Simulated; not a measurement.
# Gd2O3: the cost of one run

Method: DFT PBE, scalar-relativistic, plane waves, PAW.

1 further run of the same task is left out (it didn't finish).

### Step 1. The system as given

Symmetry: P6/mmm, No. 191, hexagonal system. The conventional cell has a = 4.220 Å, b = 4.220 Å, c = 5.817 Å, α = 90.00°, β = 90.00°, γ = 120.00°. Gd (site symmetry 6/mmm) is surrounded by 6 O at 2.11 Å. Around Gd (site symmetry 6/mmm) lie 2 Gd at 2.91 Å. Around O (site symmetry mmm) lie 4 O at 2.11 Å and 2 Gd at 2.11 Å.

As a file:

```cif
data_structure
_symmetry_space_group_name_H-M 'P6/mmm'
_symmetry_Int_Tables_number 191
_cell_length_a 4.2203
_cell_length_b 4.2203
_cell_length_c 5.8168
_cell_angle_alpha 90.000
_cell_angle_beta 90.000
_cell_angle_gamma 120.000
_cell_volume 89.72
loop_
_atom_site_label
_atom_site_type_symbol
_atom_site_symmetry_multiplicity
_atom_site_Wyckoff_symbol
_atom_site_fract_x
_atom_site_fract_y
_atom_site_fract_z
_atom_site_occupancy
Gd1 Gd 1 b 0.00000 0.00000 0.50000 1
Gd2 Gd 1 a 0.00000 0.00000 0.00000 1
O1 O 3 g 0.50000 0.00000 0.50000 1
```

A structure generator made this guess: random cell by space group and Wyckoff sites (P6/mmm, No. 191). Its size is a rough estimate.

### Step 2. A first look at the guess

Input file input.yaml:

```yaml
crystal:
  lattice:
    - [4.22030738, 0.0, 0.0]
    - [-2.11015369, 3.6548934, 0.0]
    - [0.0, 0.0, 5.81683755]
  atoms:
    - { symbol: Gd, position: [0.0, 0.0, 0.5], spin: 7.0 }
    - { symbol: Gd, position: [0.0, 0.0, 0.0], spin: 7.0 }
    - { symbol: O, position: [0.5, 0.0, 0.5] }
    - { symbol: O, position: [0.0, 0.5, 0.5] }
    - { symbol: O, position: [0.5, 0.5, 0.5] }
basis:
  ecutwfc: 420
kpoints:
  mp_grid: { grid: [6, 6, 4] }
hamiltonian:
  xc: pbe
scf:
  occupations: { method: gaussian, width: 0.1 }
  lower_state_search: "off"
output:
  forces: true
  stress: true
  eigenvalues: true
  populations: true
magnetization:
  spin_polarized: true
```

On the command line:

```
$ dft run input.yaml --threads 1 --pin off --max-ram 2560MiB --backend cpu --events-out ev --progress --plain --runs-dir out
```

What time and memory should one allow on 1 thread of Intel Xeon Platinum 8488C (Sapphire Rapids), shared host?

About 28 s, with a peak of 0.47 GiB.
